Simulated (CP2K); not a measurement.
**ZrNH2F3 (SMILES [NH2][Zr]([F])([F])[F]): GFN2-xTB**

What is the vertical electron affinity of ZrNH2F3 at GFN2-xTB? 

Program for the calculation: CP2K 2026.2.

5 further runs of the same task are left out: 1 that didn't finish, 4 set aside as unsound or not needed.

## (1) The structure to begin with

ZrNH2F3: 7 atoms, total charge 0, spin state singlet. SMILES: `[NH2][Zr]([F])([F])[F]`. The shape comes from GFN2-xTB, which is rough for such elements, and wasn't checked as a minimum.

Bond lengths: Zr1–N2 1.997 Å, Zr1–F5 1.862 Å, Zr1–F6 1.862 Å, Zr1–F7 1.862 Å, N2–H3 1.024 Å, N2–H4 1.026 Å. Angles: N2–Zr1–F5 108.0°, N2–Zr1–F6 108.3°, N2–Zr1–F7 109.7°, F5–Zr1–F6 112.1°, F5–Zr1–F7 109.7°, F6–Zr1–F7 109.0°, Zr1–N2–H3 126.4°, Zr1–N2–H4 125.5°, H3–N2–H4 108.1°.

## (2) A single-point energy at GFN2-xTB

File qs.inp:

```
&GLOBAL
  PROJECT_NAME qs
  RUN_TYPE ENERGY
  PRINT_LEVEL MEDIUM
&END

&FORCE_EVAL
  METHOD Quickstep
  &DFT
    &QS
      METHOD XTB
      EPS_DEFAULT 1.0E-10
      &XTB
        GFN_TYPE TBLITE
        &TBLITE
          METHOD GFN2
        &END
        CHECK_ATOMIC_CHARGES F
      &END
    &END
    &POISSON
      PERIODIC NONE
      POISSON_SOLVER ANALYTIC
    &END
    &SCF
      SCF_GUESS ATOMIC
      EPS_SCF 1.0E-07
      MAX_SCF 150
      ADDED_MOS 8
      &DIAGONALIZATION
        ALGORITHM STANDARD
      &END
      &MIXING
        METHOD DIRECT_P_MIXING
        ALPHA 0.4
      &END
      &SMEAR ON
        METHOD FERMI_DIRAC
        ELECTRONIC_TEMPERATURE [K] 300
      &END
    &END
    &PRINT
      &MOMENTS
        PERIODIC F
        REFERENCE COM
        MAX_MOMENT 1
      &END
      &MO ON
        ENERGIES T
        OCCUPATION_NUMBERS T
        NDIGITS 6
        &EACH
          QS_SCF 0
        &END
        ADD_LAST NUMERIC
      &END
      &HIRSHFELD OFF
      &END
    &END
  &END
  &SUBSYS
    &CELL
      ABC 18.7 19 19.2
      PERIODIC NONE
    &END
    &COORD
      SCALED T
      Zr   0.47718102   0.50032842   0.44810130
      N    0.47767246   0.50115368   0.55209557
      H    0.51770241   0.48286211   0.58371120
      H    0.43624840   0.51750211   0.58316172
      F    0.57170615   0.49918211   0.41769974
      F    0.42829385   0.57977053   0.41719974
      F    0.43006658   0.42022947   0.41628880
    &END
  &END
&END
```

Run with:

```sh
$ OMP_NUM_THREADS=1 cp2k.psmp -i qs.inp -o qs.out
```

What it wrote:

```text
CP2K| version string:                                       CP2K version 2026.2
[...]
 GLOBAL| Method name                                                        CP2K
[...]
 GLOBAL| Run type                                                         ENERGY
[...]
                             - Atoms:                                          7
[...]
                             - Spherical basis functions:                     27
[...]
 Number of electrons:                                                         32
[...]
  *** SCF run converged in    21 steps ***
[...]
  Fermi energy:                                                -0.33116498916801
[...]
 TB_DIPOLE| Moment [Debye]          0.02120328       0.01699349       4.26305244
 TB_DIPOLE| Derivative [a.u.]       0.00000000       0.00000000       0.00000000
[...]
 ENERGY| Total FORCE_EVAL ( QS ) energy [hartree]            -19.940864187628229
[...]
```

Run time: 0.42 s. Hardware: 1 thread of Arm Neoverse N1, shared host; peak memory 0.14 GiB.

## (3) The doublet anion at the same level

File run.inp:

```
&GLOBAL
    PROJECT run
    RUN_TYPE ENERGY
    PRINT_LEVEL MEDIUM
&END GLOBAL
&FORCE_EVAL
    METHOD QUICKSTEP
    &DFT
        CHARGE -1
        MULTIPLICITY 2
        LSD T
        &QS
            METHOD XTB
            EPS_DEFAULT 1.0E-10
            &XTB
                GFN_TYPE TBLITE
                &TBLITE
                    METHOD GFN2
                &END TBLITE
                CHECK_ATOMIC_CHARGES F
            &END XTB
        &END QS
        &POISSON
            PERIODIC NONE
            POISSON_SOLVER ANALYTIC
        &END POISSON
        &SCF
            SCF_GUESS ATOMIC
            EPS_SCF 1.0E-07
            MAX_SCF 150
            ADDED_MOS 8
            &DIAGONALIZATION
                ALGORITHM STANDARD
            &END DIAGONALIZATION
            &MIXING
                METHOD DIRECT_P_MIXING
                ALPHA 0.4
            &END MIXING
            &SMEAR ON
                METHOD FERMI_DIRAC
                ELECTRONIC_TEMPERATURE [K] 300
            &END SMEAR
        &END SCF
        &PRINT
            &MOMENTS
                PERIODIC F
                REFERENCE COM
                MAX_MOMENT 1
            &END MOMENTS
            &MO ON
                ENERGIES T
                OCCUPATION_NUMBERS T
                NDIGITS 6
                &EACH
                    QS_SCF 0
                &END EACH
                ADD_LAST NUMERIC
            &END MO
            &HIRSHFELD OFF
            &END HIRSHFELD
        &END PRINT
    &END DFT
    &SUBSYS
        &CELL
            ABC 18.7 19 19.2
            PERIODIC NONE
        &END CELL
        &COORD
            SCALED T
            Zr   0.47718102   0.50032842   0.44810130
            N    0.47767246   0.50115368   0.55209557
            H    0.51770241   0.48286211   0.58371120
            H    0.43624840   0.51750211   0.58316172
            F    0.57170615   0.49918211   0.41769974
            F    0.42829385   0.57977053   0.41719974
            F    0.43006658   0.42022947   0.41628880
        &END COORD
    &END SUBSYS
&END FORCE_EVAL
```

Run with:

```sh
$ OMP_NUM_THREADS=1 cp2k.psmp -i run.inp -o run.out
```

What it wrote:

```text
CP2K| version string:                                       CP2K version 2026.2
[...]
 GLOBAL| Method name                                                        CP2K
[...]
 GLOBAL| Run type                                                         ENERGY
[...]
                             - Atoms:                                          7
[...]
                             - Spherical basis functions:                     27
[...]
 Number of electrons:                                                         17
[...]
  *** SCF run converged in    19 steps ***
[...]
  Fermi energy:                                                -0.04496412817869
[...]
 TB_DIPOLE| Moment [Debye]          0.03126561       0.01559197       1.92736555
 TB_DIPOLE| Derivative [a.u.]       0.00000000       0.00000000       0.00000000
[...]
 ENERGY| Total FORCE_EVAL ( QS ) energy [hartree]            -20.209303051583611
[...]
```

Run time: 0.46 s. Hardware: 1 thread of Arm Neoverse N1, shared host; peak memory 0.14 GiB.

## (4) Summary of results

At GFN2-xTB:

| quantity | value |
| --- | --- |
| singlet ZrNH2F3: total energy | -19.94086 Eh |
| singlet ZrNH2F3: dipole moment (from atomic charges alone) | 4.26 D |
| singlet ZrNH2F3: HOMO energy | -11.40 eV |
| singlet ZrNH2F3: LUMO energy | -8.13 eV |
| singlet ZrNH2F3: HOMO–LUMO gap | 3.27 eV |
| doublet anion: total energy | -20.20930 Eh |
| doublet anion: HOMO energy (highest over α and β) | -1.29 eV |
| doublet anion: LUMO energy (lowest over α and β) | -1.15 eV |
| vertical electron affinity (to the doublet anion) | 7.305 eV |

In words: At fixed nuclei the extra electron is bound by 7.30 eV (705 kJ/mol). A minimal valence basis can't be trusted even for the sign of an electron affinity. No empirical shift is applied, and without it xTB methods put this difference several eV too high. The dipole (singlet ZrNH2F3) comes from point charges on the atoms alone, without atomic dipoles, so it is partial.
